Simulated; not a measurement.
# Cu7Ni9: a relaxation

The task: find the equilibrium cell of Cu7Ni9, and whether it has a gap.

Computed with an electronic-structure code (DFT PBE, scalar-relativistic, plane waves, PAW, unless a step's input says otherwise).

## 1. The system as given

Symmetry: P1, No. 1, triclinic system. Conventional cell: a = 6.173 Å, b = 6.173 Å, c = 6.173 Å, α = 109.47°, β = 109.47°, γ = 109.47°. Ni (site symmetry 1) is surrounded by 6 Cu at 2.52 Å and 6 Ni at 2.52 Å. Cu (site symmetry 1) is surrounded by 8 Ni at 2.52 Å and 4 Cu at 2.52 Å. Cu (site symmetry 1) is surrounded by 6 Ni at 2.52 Å and 6 Cu at 2.52 Å. Ni (site symmetry 1) is surrounded by 7 Ni at 2.52 Å and 5 Cu at 2.52 Å. Around Ni (site symmetry 1) lie 6 Ni at 2.52 Å and 6 Cu at 2.52 Å. Only part of the 16 independent sites is listed.

Structure file:

```
CELL_PARAMETERS angstrom
-3.56374 3.56374 -3.56374
-3.56374 -3.56374 3.56374
3.56374 3.56374 3.56374
ATOMIC_POSITIONS crystal
Ni 0.00000 0.00000 0.00000
Cu 0.75000 0.25000 0.00000
Cu 0.75000 0.00000 0.25000
Ni 0.50000 0.50000 0.00000
Ni 0.50000 0.25000 0.25000
Ni 0.50000 0.00000 0.50000
Cu 0.25000 0.75000 0.00000
Ni 0.25000 0.50000 0.25000
Ni 0.25000 0.25000 0.50000
Ni 0.25000 0.00000 0.75000
Ni 0.00000 0.75000 0.25000
Cu 0.00000 0.50000 0.50000
Cu 0.00000 0.25000 0.75000
Cu 0.75000 0.75000 0.50000
Ni 0.75000 0.50000 0.75000
Cu 0.50000 0.75000 0.75000
```

## 2. Quick check of gap, pressure and forces

Input file input.yaml:

```yaml
crystal:
  lattice:
    - [-3.56373938, 3.56373938, -3.56373938]
    - [-3.56373938, -3.56373938, 3.56373938]
    - [3.56373938, 3.56373938, 3.56373938]
  atoms:
    - { symbol: Ni, position: [0.0, 0.0, 0.0], spin: 2.0 }
    - { symbol: Cu, position: [0.75, 0.25, 0.0] }
    - { symbol: Cu, position: [0.75, 0.0, 0.25] }
    - { symbol: Ni, position: [0.5, 0.5, 0.0], spin: 2.0 }
    - { symbol: Ni, position: [0.5, 0.25, 0.25], spin: 2.0 }
    - { symbol: Ni, position: [0.5, 0.0, 0.5], spin: 2.0 }
    - { symbol: Cu, position: [0.25, 0.75, 0.0] }
    - { symbol: Ni, position: [0.25, 0.5, 0.25], spin: 2.0 }
    - { symbol: Ni, position: [0.25, 0.25, 0.5], spin: 2.0 }
    - { symbol: Ni, position: [0.25, 0.0, 0.75], spin: 2.0 }
    - { symbol: Ni, position: [0.0, 0.75, 0.25], spin: 2.0 }
    - { symbol: Cu, position: [0.0, 0.5, 0.5] }
    - { symbol: Cu, position: [0.0, 0.25, 0.75] }
    - { symbol: Cu, position: [0.75, 0.75, 0.5] }
    - { symbol: Ni, position: [0.75, 0.5, 0.75], spin: 2.0 }
    - { symbol: Cu, position: [0.5, 0.75, 0.75] }
basis:
  ecutwfc: 420
kpoints:
  mp_grid: { grid: [4, 4, 4] }
hamiltonian:
  xc: pbe
scf:
  occupations: { method: gaussian, width: 0.1 }
  lower_state_search: "off"
output:
  forces: true
  stress: true
  eigenvalues: true
  populations: true
magnetization:
  spin_polarized: true
```

Started as:

```console
$ dft run input.yaml --threads 8 --pin off --max-ram 22528MiB --backend cpu --events-out ev --progress --plain --runs-dir out
```

What it wrote (excerpt; [...] marks lines left out):

```text
Warning: RAYON_NUM_THREADS=8 ignored (pool sized by the plan → 8); use --threads N
[...]
Pseudopotentials: kind: paw
Pseudopotential: Ni, paw, valence charge 18, recommended cutoff 420 eV (normal), Ni.paw
Pseudopotential: Cu, paw, valence charge 19, recommended cutoff 420 eV (normal), Cu.paw
Functional definition: PBE
[...]
Crystal: 16 atoms, lattice volume = 181.041 Å³
Basis set: ecut = 420 eV, 3511 PW (Γ), exchange–correlation on 90×90×90 points (8 copies of the dense FFT grid, shifted against one another)
Bands: 188, of which v1, the nominal top of the filled ones, is band 148 counted from 1 (147 counted from 0)
Symmetry: 1 space group operations
Space group: P1 (ITA 1), of the structure as read, at distance tolerance 5.7e-5 Å
Magnetic group: BNS 1.1 (UNI 1), of the structure as read, at distance tolerance 5.7e-5 Å
k-points: 36 of 64 (time reversal used)
[...]
Starting moments: Σ|m| = 18 μB on 9 of 16 sites
[...]
SCF iter   1: F=—  HF=-98971.271961 eV  |F-HF|=—  |Δ(HF+E_count)|=         —  Δρ=4.41e-1 (↑2.77e-1 ↓4.41e-1)  dr2=6.80e2  dr2_m=5.77e1  M=1.814 μB ∫|m|=2.440 μB  β_m=0.30  ethr=3.10e-3  ⟨swp⟩=4.3  Hψ=41269  notcnv=0  defer=267
[...]
spin=Collinear: Kerker preconditioning applied to the charge; magnetization (m = ρ↑ − ρ↓) channel mixes plain (no charge-response kernel on spin).
[...]
Spin contamination: 0.0528 ħ² per cell (⟨S²⟩ above its minimum at these occupations)
[...]
Free energy (F): -98933.200549 eV
[...]
E sigma→0 (E₀):  -98933.152000 eV
Entropy (-TS):   -0.097099 eV (-6.069 meV/atom)
Fermi energy:    17.242037 eV
[...]
--- Forces (eV/Å), atoms counted from 1 ---
  atom   1  Ni    -0.11842077     0.37671589    -0.01993204
  atom   2  Cu    -0.05749047    -0.10025755     0.04727238
  atom   3  Cu     0.00913585     0.05774738    -0.05587649
  atom   4  Ni     0.10924374     0.15681297    -0.25873612
  atom   5  Ni     0.24687240    -0.23629367     0.26124949
  atom   6  Ni     0.14173493    -0.37917788     0.22280598
  atom   7  Cu     0.06099808    -0.00417748     0.16634015
  atom   8  Ni    -0.00883127     0.12369554    -0.11639087
[...]
--- Stress (GPa, compression-positive) ---
       -0.823728      -0.035253       0.013055
       -0.035253      -0.519475      -0.111099
        0.013055      -0.111099      -0.681399
  P = ⅓ Tr σ = -0.6749 GPa (-6.749 kbar)
--- Band table (eV; the first three rows and the last of 72) ---
[...]
--- Löwdin populations: 16 sites ---
  site symbol       q [e]    m [muB]
     0     Ni     17.8364     0.3152
     1     Cu     18.7536    -0.0030
     2     Cu     18.7741     0.0021
     3     Ni     17.8295     0.3646
     4     Ni     17.8217     0.3240
     5     Ni     17.8409     0.2912
     6     Cu     18.7543    -0.0009
     7     Ni     17.8360     0.3328
     8     Ni     17.8061     0.3164
     9     Ni     17.8345     0.3292
    10     Ni     17.8160     0.3699
    11     Cu     18.7729     0.0038
    12     Cu     18.7630     0.0014
    13     Cu     18.7549    -0.0029
    14     Ni     17.8413     0.2955
    15     Cu     18.7627     0.0022
  spilling = 0.010854 (of n_electrons = 295.000000)
```

Run time: 2.2 min. Hardware: 8 threads of AMD EPYC 7R43 (Zen 3), shared host; peak memory 2.7 GiB.

Per atom:

```tsv
atom	moment in the atom's sphere (μB)	Löwdin electrons
Ni1	0.32	17.84
Cu2	-0.01	18.75
Cu3	0.00	18.77
Ni4	0.37	17.83
Ni5	0.33	17.82
Ni6	0.30	17.84
Cu7	-0.01	18.75
Ni8	0.34	17.84
Ni9	0.32	17.81
Ni10	0.34	17.83
Ni11	0.38	17.82
Cu12	0.00	18.77
Cu13	0.00	18.76
Cu14	-0.01	18.76
Ni15	0.30	17.84
Cu16	0.00	18.76
```

The Löwdin counts miss 3.20 of the 295 electrons, which the atomic orbitals do not span, so they are no charges.

The probe gives pressure -0.7 GPa, largest force 0.46 eV/Å, gap on this mesh none (metal). The gap decides the next run's mesh: 8×8×8 points.

[end of part 1 of 2]
